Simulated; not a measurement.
**C7H6: levels of theory**

The task, for C7H6: compare levels of theory; the runs are relaxing the atoms, batch in weak fields, harmonic vibrations and batch of species.

Program: an electronic-structure code. Level of theory: DFT B3LYP+D3(BJ), Gaussian basis def2-TZVP, and further levels as typed in the inputs. These are calculated values, not measurements.

## 1. Starting point

Bond lengths: C1–C2 1.299 Å, C2–C3 1.296 Å, C3–C4 1.443 Å, C4–C5 1.344 Å, C5–C6 1.454 Å, C3–C7 1.443 Å, C6–C7 1.344 Å, C1–H8 1.084 Å, C1–H9 1.084 Å, C4–H10 1.077 Å, C5–H11 1.079 Å, C6–H12 1.079 Å, C7–H13 1.077 Å. Angles (14 of 19 angles, heavy atoms first): C1–C2–C3 180.0°, C2–C3–C4 125.6°, C2–C3–C7 125.6°, C4–C3–C7 108.7°, C3–C4–C5 106.2°, C4–C5–C6 109.4°, C5–C6–C7 109.4°, C3–C7–C6 106.2°, C2–C1–H8 120.6°, C2–C1–H9 120.6°, C3–C4–H10 126.1°, C5–C4–H10 127.6°, C4–C5–H11 126.4°, C6–C5–H11 124.2°.

Coordinates:

```xyz
13

C     2.7864    0.3010   -0.0960
C     1.4959    0.1616   -0.0516
C     0.2080    0.0225   -0.0072
C    -0.7214    0.9728    0.5554
C    -1.9447    0.4408    0.3957
C    -1.8282   -0.8484   -0.2656
C    -0.5333   -1.1083   -0.5122
H     3.4082   -0.0590    0.7152
H     3.2604    0.7794   -0.9450
H    -0.4685    1.9163    1.0093
H    -2.8800    0.8829    0.7022
H    -2.6663   -1.4821   -0.5110
H    -0.1165   -1.9795   -0.9892
```

## 2. Relaxing the atoms: C7H6

input.yaml

```yaml
relax:
  f_tol: 0.001
  max_steps: 200
crystal:
  periodic: [false, false, false]
  atoms:
    - { symbol: C, position_ang: [2.786369, 0.30105, -0.096041] }
    - { symbol: C, position_ang: [1.495889, 0.16162, -0.051561] }
    - { symbol: C, position_ang: [0.208039, 0.02248, -0.007171] }
    - { symbol: C, position_ang: [-0.721361, 0.97276, 0.555389] }
    - { symbol: C, position_ang: [-1.944721, 0.44078, 0.395689] }
    - { symbol: C, position_ang: [-1.828231, -0.84842, -0.265631] }
    - { symbol: C, position_ang: [-0.533311, -1.10832, -0.512151] }
    - { symbol: H, position_ang: [3.408209, -0.05895, 0.715169] }
    - { symbol: H, position_ang: [3.260409, 0.77944, -0.945031] }
    - { symbol: H, position_ang: [-0.468521, 1.91631, 1.009309] }
    - { symbol: H, position_ang: [-2.879991, 0.8829, 0.702189] }
    - { symbol: H, position_ang: [-2.666291, -1.48214, -0.511011] }
    - { symbol: H, position_ang: [-0.116491, -1.97951, -0.989151] }
basis:
  gaussian: { orbitals: def2-TZVP }
hamiltonian:
  xc: { name: B3LYP }
  dispersion: d3bj
```

Started as:

```bash
$ dft run input.yaml --threads 4 --pin off --max-ram 12288MiB --backend cpu --events-out ev --progress --plain --runs-dir out
```

The program printed (excerpt; [...] marks lines left out):

```text
Warning: RAYON_NUM_THREADS=4 ignored (pool sized by the plan → 4); use --threads N
[...]
Functional definition: B3LYP
[...]
1524 factors; their error is unknown
[...]
mean field -7356.95769917 eV, -270.3632087196 hartree, gradient 2.3e-5 eV, S^2 0.000000; 0 other end points of the search recorded, 0 dependent functions left out
[...]
reference -7356.95798745 eV, -270.3632193134 hartree; 24, 24 occupied and 229, 229 virtual orbitals, 1524 factors
relax step   1: F+E_penalty+E_count = -7357.50522555 eV  Δ(F+E_penalty+E_count) = +0.000e0 eV  max|allowed force component| = 1.606e0 eV/Å  Δτ_max = 0.0000 Å  (32 SCF iters, accepted)
[...]
Atom 5 at    -1.858133    -0.856457    -0.267073 Å, force     0.000662    -0.000480    -0.000051 eV/Å
Atom 6 at    -0.555245    -1.115177    -0.513592 Å, force    -0.000172     0.000251    -0.000307 eV/Å
Atom 7 at     3.452409    -0.051075     0.708461 Å, force    -0.000082    -0.000067    -0.000041 eV/Å
Atom 8 at     3.305453     0.781800    -0.941159 Å, force     0.000040    -0.000197    -0.000084 eV/Å
Atom 9 at    -0.477272     1.916053     1.009908 Å, force     0.000044     0.000343     0.000270 eV/Å
Atom 10 at    -2.906765     0.892143     0.709407 Å, force     0.000098     0.000039    -0.000325 eV/Å
Atom 11 at    -2.691171    -1.496729    -0.516404 Å, force    -0.000175    -0.000230     0.000287 eV/Å
Atom 12 at    -0.125585    -1.981518    -0.989275 Å, force     0.000076    -0.000052    -0.000121 eV/Å
Dipole moment:     0.202478     0.021948    -0.006958 e Å
```

It took 32 s on 4 threads of Intel Xeon Platinum 8488C (Sapphire Rapids), shared host; peak memory 0.81 GiB.

Relaxation path:

| step | energy from step 1 (eV) | largest force component (eV/Å) |
| --- | --- | --- |
| 1 | 0.0000 | 1.6063 |
| 2 | -0.0569 | 0.3921 |
| 3 | -0.0635 | 0.1129 |
| 4 | -0.0625 | 0.0960 |
| 5 | -0.0637 | 0.0694 |
| 6 | -0.0638 | 0.0183 |
| 7 | -0.0638 | 0.0197 |
| 8 | -0.0638 | 0.0048 |
| 9 | -0.0638 | 0.0007 |

Step 1 is the start. Step 4 was tried and not accepted.

Before: Bond lengths: C1–C2 1.299 Å, C2–C3 1.296 Å, C3–C4 1.443 Å, C4–C5 1.344 Å, C5–C6 1.454 Å, C3–C7 1.443 Å, C6–C7 1.344 Å, C1–H8 1.084 Å, C1–H9 1.084 Å, C4–H10 1.077 Å, C5–H11 1.079 Å, C6–H12 1.079 Å, C7–H13 1.077 Å. Angles (14 of 19 angles, heavy atoms first): C1–C2–C3 180.0°, C2–C3–C4 125.6°, C2–C3–C7 125.6°, C4–C3–C7 108.7°, C3–C4–C5 106.2°, C4–C5–C6 109.4°, C5–C6–C7 109.4°, C3–C7–C6 106.2°, C2–C1–H8 120.6°, C2–C1–H9 120.6°, C3–C4–H10 126.1°, C5–C4–H10 127.6°, C4–C5–H11 126.4°, C6–C5–H11 124.2°.

After: Bond lengths: C1–C2 1.295 Å, C2–C3 1.315 Å, C3–C4 1.471 Å, C4–C5 1.351 Å, C5–C6 1.464 Å, C3–C7 1.471 Å, C6–C7 1.351 Å, C1–H8 1.085 Å, C1–H9 1.085 Å, C4–H10 1.078 Å, C5–H11 1.080 Å, C6–H12 1.080 Å, C7–H13 1.078 Å. Angles (14 of 19 angles, heavy atoms first): C1–C2–C3 180.0°, C2–C3–C4 126.8°, C2–C3–C7 126.8°, C4–C3–C7 106.5°, C3–C4–C5 107.5°, C4–C5–C6 109.3°, C5–C6–C7 109.3°, C3–C7–C6 107.5°, C2–C1–H8 121.3°, C2–C1–H9 121.3°, C3–C4–H10 124.3°, C5–C4–H10 128.2°, C4–C5–H11 126.0°, C6–C5–H11 124.7°.

## 3. Batch in weak fields

It takes final geometries of earlier steps.

input.yaml

```yaml
hamiltonian:
  xc: { name: B3LYP }
  dispersion: d3bj
batch:
  members: [f0p.yaml, f0m.yaml, f1p.yaml, f1m.yaml, f2p.yaml, f2m.yaml]
output:
  forces: true
scf:
  lower_state_search: "off"
# f0m.yaml, one of 6 members:
crystal:
  periodic: [false, false, false]
  atoms:
    - { symbol: C, position_ang: [2.81867894, 0.30465852, -0.0970872] }
    - { symbol: C, position_ang: [1.53155089, 0.16527564, -0.05283239] }
    - { symbol: C, position_ang: [0.22527135, 0.02412686, -0.00784562] }
    - { symbol: C, position_ang: [-0.74384247, 0.97457914, 0.55826837] }
    - { symbol: C, position_ang: [-1.97535201, 0.44232124, 0.39922045] }
    - { symbol: C, position_ang: [-1.85813286, -0.85645744, -0.26707348] }
    - { symbol: C, position_ang: [-0.55524516, -1.1151775, -0.513592] }
    - { symbol: H, position_ang: [3.45240938, -0.05107537, 0.70846135] }
    - { symbol: H, position_ang: [3.30545291, 0.78179992, -0.94115853] }
    - { symbol: H, position_ang: [-0.47727216, 1.91605339, 1.00990808] }
    - { symbol: H, position_ang: [-2.90676522, 0.89214306, 0.7094067] }
    - { symbol: H, position_ang: [-2.6911713, -1.49672933, -0.51640394] }
    - { symbol: H, position_ang: [-0.1255853, -1.98151814, -0.9892748] }
basis:
  gaussian:
    orbitals: def2-TZVP
    point_charges:
      - { charge: 2.500062, position_ang: [60.0, 0.0, 0.0] }
      - { charge: -2.500062, position_ang: [-60.0, 0.0, 0.0] }
```

Started as:

```bash
$ dft run input.yaml --threads 4 --pin off --max-ram 12288MiB --backend cpu --events-out ev --progress --plain --runs-dir out
```

The program printed (excerpt; [...] marks lines left out):

```text
Warning: RAYON_NUM_THREADS=4 ignored (pool sized by the plan → 4); use --threads N
[...]
[... 1 set-up line as earlier in the session ...]
[...]
Member 2: Total energy: -7357.56993515 eV, -270.3857079767 hartree
Member 2: Atom 0 at     2.818679     0.304659    -0.097087 Å, force    -0.001614    -0.003986    -0.002894 eV/Å
Member 2: Atom 1 at     1.531551     0.165276    -0.052832 Å, force     0.003150    -0.001548    -0.000327 eV/Å
[...]
Member 5: Atom 10 at    -2.906765     0.892143     0.709407 Å, force    -0.000799     0.001165    -0.002741 eV/Å
Member 5: Atom 11 at    -2.691171    -1.496729    -0.516404 Å, force     0.000243     0.000940    -0.002226 eV/Å
Member 5: Atom 12 at    -0.125585    -1.981518    -0.989275 Å, force    -0.000514     0.001517    -0.002530 eV/Å
Member 5: Dipole moment:     0.203323     0.020062    -0.017584 e Å
Member 5: Checks for a lower state left out: stability, starts, cluster_reference, orbital_swaps, neighbouring_geometries, increment
```

It took 19 s on 4 threads of Intel Xeon Platinum 8488C (Sapphire Rapids), shared host; peak memory 2.7 GiB.

## 4. Harmonic vibrations

It takes the final geometry of step 3.

Edit input.yaml of step 3 so:

```diff
@@ -1,11 +1 @@
-hamiltonian:
-  xc: { name: B3LYP }
-  dispersion: d3bj
-batch:
-  members: [f0p.yaml, f0m.yaml, f1p.yaml, f1m.yaml, f2p.yaml, f2m.yaml]
-output:
-  forces: true
-scf:
-  lower_state_search: "off"
-# f0m.yaml, one of 6 members:
 crystal:
@@ -27,6 +17,6 @@
 basis:
-  gaussian:
-    orbitals: def2-TZVP
-    point_charges:
-      - { charge: 2.500062, position_ang: [60.0, 0.0, 0.0] }
-      - { charge: -2.500062, position_ang: [-60.0, 0.0, 0.0] }
+  gaussian: { orbitals: def2-TZVP }
+hamiltonian:
+  xc: { name: B3LYP }
+  dispersion: d3bj
+phonons: {}
```

Started as:

```bash
$ dft run input.yaml --threads 4 --pin off --max-ram 12288MiB --backend cpu --events-out ev --progress --plain --runs-dir out
```

The program printed (excerpt; [...] marks lines left out):

```text
Warning: RAYON_NUM_THREADS=4 ignored (pool sized by the plan → 4); use --threads N
[...]
[... 1 set-up line as earlier in the session ...]
[...]
1524 factors; their error is unknown
[...]
mean field -7357.02251403 eV, -270.3655906216 hartree, gradient 2.1e-5 eV, S^2 0.000000; 0 other end points of the search recorded, 0 dependent functions left out
[...]
reference -7357.02280325 eV, -270.3656012502 hartree; 24, 24 occupied and 229, 229 virtual orbitals, 1524 factors
[...]
reference -7357.02271793 eV, -270.3655981150 hartree; 24, 24 occupied and 229, 229 virtual orbitals, 1524 factors
[...]
1524 factors; their error is unknown
mean field -7357.02245569 eV, -270.3655884776 hartree, gradient 3.1e-6 eV, S^2 0.000000; 0 other end points of the search recorded, 0 dependent functions left out
[...]
reference -7357.02274493 eV, -270.3655991069 hartree; 24, 24 occupied and 229, 229 virtual orbitals, 1524 factors
[...]
1524 factors; their error is unknown
[...]
```

## 5. The output, continued: n-vib

Output, continued (excerpt; [...] marks lines left out):

```text
mean field -7357.02230583 eV, -270.3655829704 hartree, gradient 3.1e-6 eV, S^2 0.000000; 0 other end points of the search recorded, 0 dependent functions left out
[...]
reference -7357.02259512 eV, -270.3655936015 hartree; 24, 24 occupied and 229, 229 virtual orbitals, 1524 factors
[...]
1524 factors; their error is unknown
[...]
reference -7357.02272807 eV, -270.3655984873 hartree; 24, 24 occupied and 229, 229 virtual orbitals, 1524 factors
[...]
1524 factors; their error is unknown
mean field -7357.02245283 eV, -270.3655883726 hartree, gradient 3.1e-6 eV, S^2 0.000000; 0 other end points of the search recorded, 0 dependent functions left out
[...]
reference -7357.02274208 eV, -270.3655990023 hartree; 24, 24 occupied and 229, 229 virtual orbitals, 1524 factors
```

## 6. The output, continued: n-vib

The log, continued (excerpt; [...] marks lines left out):

```text
[...]
1524 factors; their error is unknown
mean field -7357.02248600 eV, -270.3655895917 hartree, gradient 3.1e-6 eV, S^2 0.000000; 0 other end points of the search recorded, 0 dependent functions left out
[...]
reference -7357.02277523 eV, -270.3656002204 hartree; 24, 24 occupied and 229, 229 virtual orbitals, 1524 factors
[...]
1524 factors; their error is unknown
[...]
Atom 12 at    -0.125585    -1.981518    -0.989275 Å, force     0.000076    -0.000052    -0.000121 eV/Å
Dipole moment:     0.202478     0.021949    -0.006958 e Å
Vibrations: 135.63 156.55 372.54 484.72 558.62 565.79 631.15 646.75 724.69 776.86 822.85 874.13 900.96 917.70 928.89 995.74 1003.20 1094.60 1103.95 1179.62 1288.74 1315.27 1395.86 1470.58 1520.52 1602.46 2024.16 3118.42 3188.47 3209.58 3221.38 3245.56 3249.17 cm⁻¹, zero-point energy 2.772603 eV
```

Wall time 3.2 min (4 threads of Intel Xeon Platinum 8488C (Sapphire Rapids), shared host); peak memory 0.82 GiB.

Harmonic frequencies from the force constants, with rigid motions projected out (i: imaginary):

```
mode  cm⁻¹  IR (km/mol)
   1   136          2.9
   2   157          1.4
   3   373          0.8
   4   485          0.0
   5   559          3.2
   6   566          0.1
   7   631         29.1
   8   647          0.0
   9   725          0.0
  10   777         75.7
  11   823          2.1
  12   874         49.9
  13   901         25.2
  14   918          0.0
  15   929          0.0
  16   996          0.0
  17  1004          2.6
  18  1095          7.0
  19  1104         11.3
  20  1180          2.3
  21  1289          1.8
  22  1316          0.0
  23  1396          8.9
  24  1471          7.3
  25  1521         51.3
  26  1603          0.2
  27  2025        235.5
  28  3119          0.1
  29  3189          0.0
  30  3210          4.7
  31  3222          6.0
  32  3246          5.2
  33  3250          4.6
```

(Part 1 of 3 ends here.)
